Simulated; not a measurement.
# Rb3Pd: one candidate structure, part 3 of 3

Where does Rb3Pd go from the start given, A15 type (Pm-3n, No. 223)?

DFT PBE, scalar-relativistic, plane waves, PAW.

### 4 Second relaxation

File input.yaml:

```yaml
crystal:
  lattice:
    - [7.2058500544, 0.0, 0.0]
    - [0.0, 7.2058500544, 0.0]
    - [0.0, 0.0, 7.2058500544]
  atoms:
    - { symbol: Rb, position: [0.0, 0.5, 0.25] }
    - { symbol: Rb, position: [0.0, 0.5, 0.75] }
    - { symbol: Rb, position: [0.25, 0.0, 0.5] }
    - { symbol: Rb, position: [0.75, 0.0, 0.5] }
    - { symbol: Rb, position: [0.5, 0.75, 0.0] }
    - { symbol: Rb, position: [0.5, 0.25, 0.0] }
    - { symbol: Pd, position: [0.0, 0.0, 0.0] }
    - { symbol: Pd, position: [0.5, 0.5, 0.5] }
basis:
  ecutwfc: 420
kpoints:
  mp_grid: { grid: [6, 6, 6] }
hamiltonian:
  xc: pbe
scf:
  occupations: { method: gaussian, width: 0.1 }
output:
  forces: true
  stress: true
  eigenvalues: true
relax:
  adjacent_minimum: "off"
  f_tol: 0.01
  max_steps: 80
  cell: { stress_tol: 0.05 }
```

Launch:

```
> dft run input.yaml --threads 1 --pin off --max-ram 2560MiB --backend cpu --events-out ev --progress --plain --runs-dir out
```

Output, cut to the lines that bear on the results:

```text
Warning: RAYON_NUM_THREADS=1 ignored (pool sized by the plan → 1); use --threads N
[...]
Pseudopotentials: kind: paw
Pseudopotential: Rb, paw, valence charge 9, recommended cutoff 420 eV (normal), Rb.paw
Pseudopotential: Pd, paw, valence charge 18, recommended cutoff 420 eV (normal), Pd.paw
Functional definition: PBE
[...]
Crystal: 8 atoms, lattice volume = 374.159 Å³
[...]
  cell:  # Å, volume = 374.1585 Å³
    - [7.2058500544, 0.0, 0.0]
    - [0.0, 7.2058500544, 0.0]
    - [0.0, 0.0, 7.2058500544]
  atoms:
    - { symbol: Rb, position: [0.0, 0.5, 0.25] }
    - { symbol: Rb, position: [0.0, 0.5, 0.7500000000000001] }
    - { symbol: Rb, position: [0.25, 0.0, 0.5] }
    - { symbol: Rb, position: [0.7500000000000001, 0.0, 0.5] }
    - { symbol: Rb, position: [0.5, 0.7500000000000001, 0.0] }
    - { symbol: Rb, position: [0.5, 0.25, 0.0] }
    - { symbol: Pd, position: [0.0, 0.0, 0.0] }
    - { symbol: Pd, position: [0.5, 0.5, 0.5] }
```

Run time: 62 s. Hardware: 1 thread of Intel Xeon Platinum 8259CL at 2.50GHz (Skylake/Cascade Lake), shared host; peak memory 0.73 GiB.

The steps of the relaxation:

| step | energy from step 1 (eV/cell) | largest force component (eV/Å) | pressure (GPa) | volume (Å³) |
| --- | --- | --- | --- | --- |
| 1 | 0.0000 | 0.0000 | -0.03 | 374.16 |
| 2 | 0.0000 | 0.0000 | -0.03 | 374.16 |

Step 1 is the start. Step 2 repeats the geometry before it on a plane-wave basis chosen anew for that cell, so its energy need not be comparable with the rows above.

|  | before | after | change |
| --- | --- | --- | --- |
| a (Å) | 7.206 | 7.206 | 0.0 % |
| b (Å) | 7.206 | 7.206 | 0.0 % |
| c (Å) | 7.206 | 7.206 | 0.0 % |
| volume (Å³/atom) | 46.77 | 46.77 | 0.0 % |
| shortest distance (Å) | 3.603 | 3.603 | 0.0 % |
| space group (0.01 Å) | Pm-3n | Pm-3n | same |

The run keeps the 48 symmetry operations of the start, so it could not have lowered the symmetry.

### 5 Results

The summary covers parts 1 to 3. Changes of volume or cell count from the first structure of part 1.

Formation energies count from the elements, computed with the same settings in runs not shown here.

```
                          quantity                                                                      value
                              cell  a = 7.206 Å, b = 7.206 Å, c = 7.206 Å, α = 90.00°, β = 90.00°, γ = 90.00°
                       space group                                                            Pm-3n (No. 223)
                            volume                                                              46.77 Å³/atom
                   gap on the mesh                                                               none (metal)
formation energy from the elements                                                             +0.245 eV/atom
```

What this shows: The space group stayed Pm-3n, and from the first guess the volume went from 54.77 to 46.77 Å³/atom. The formation energy of +0.24 eV/atom is positive, so the elements lie lower than this structure; another structure of the compound can lie lower.
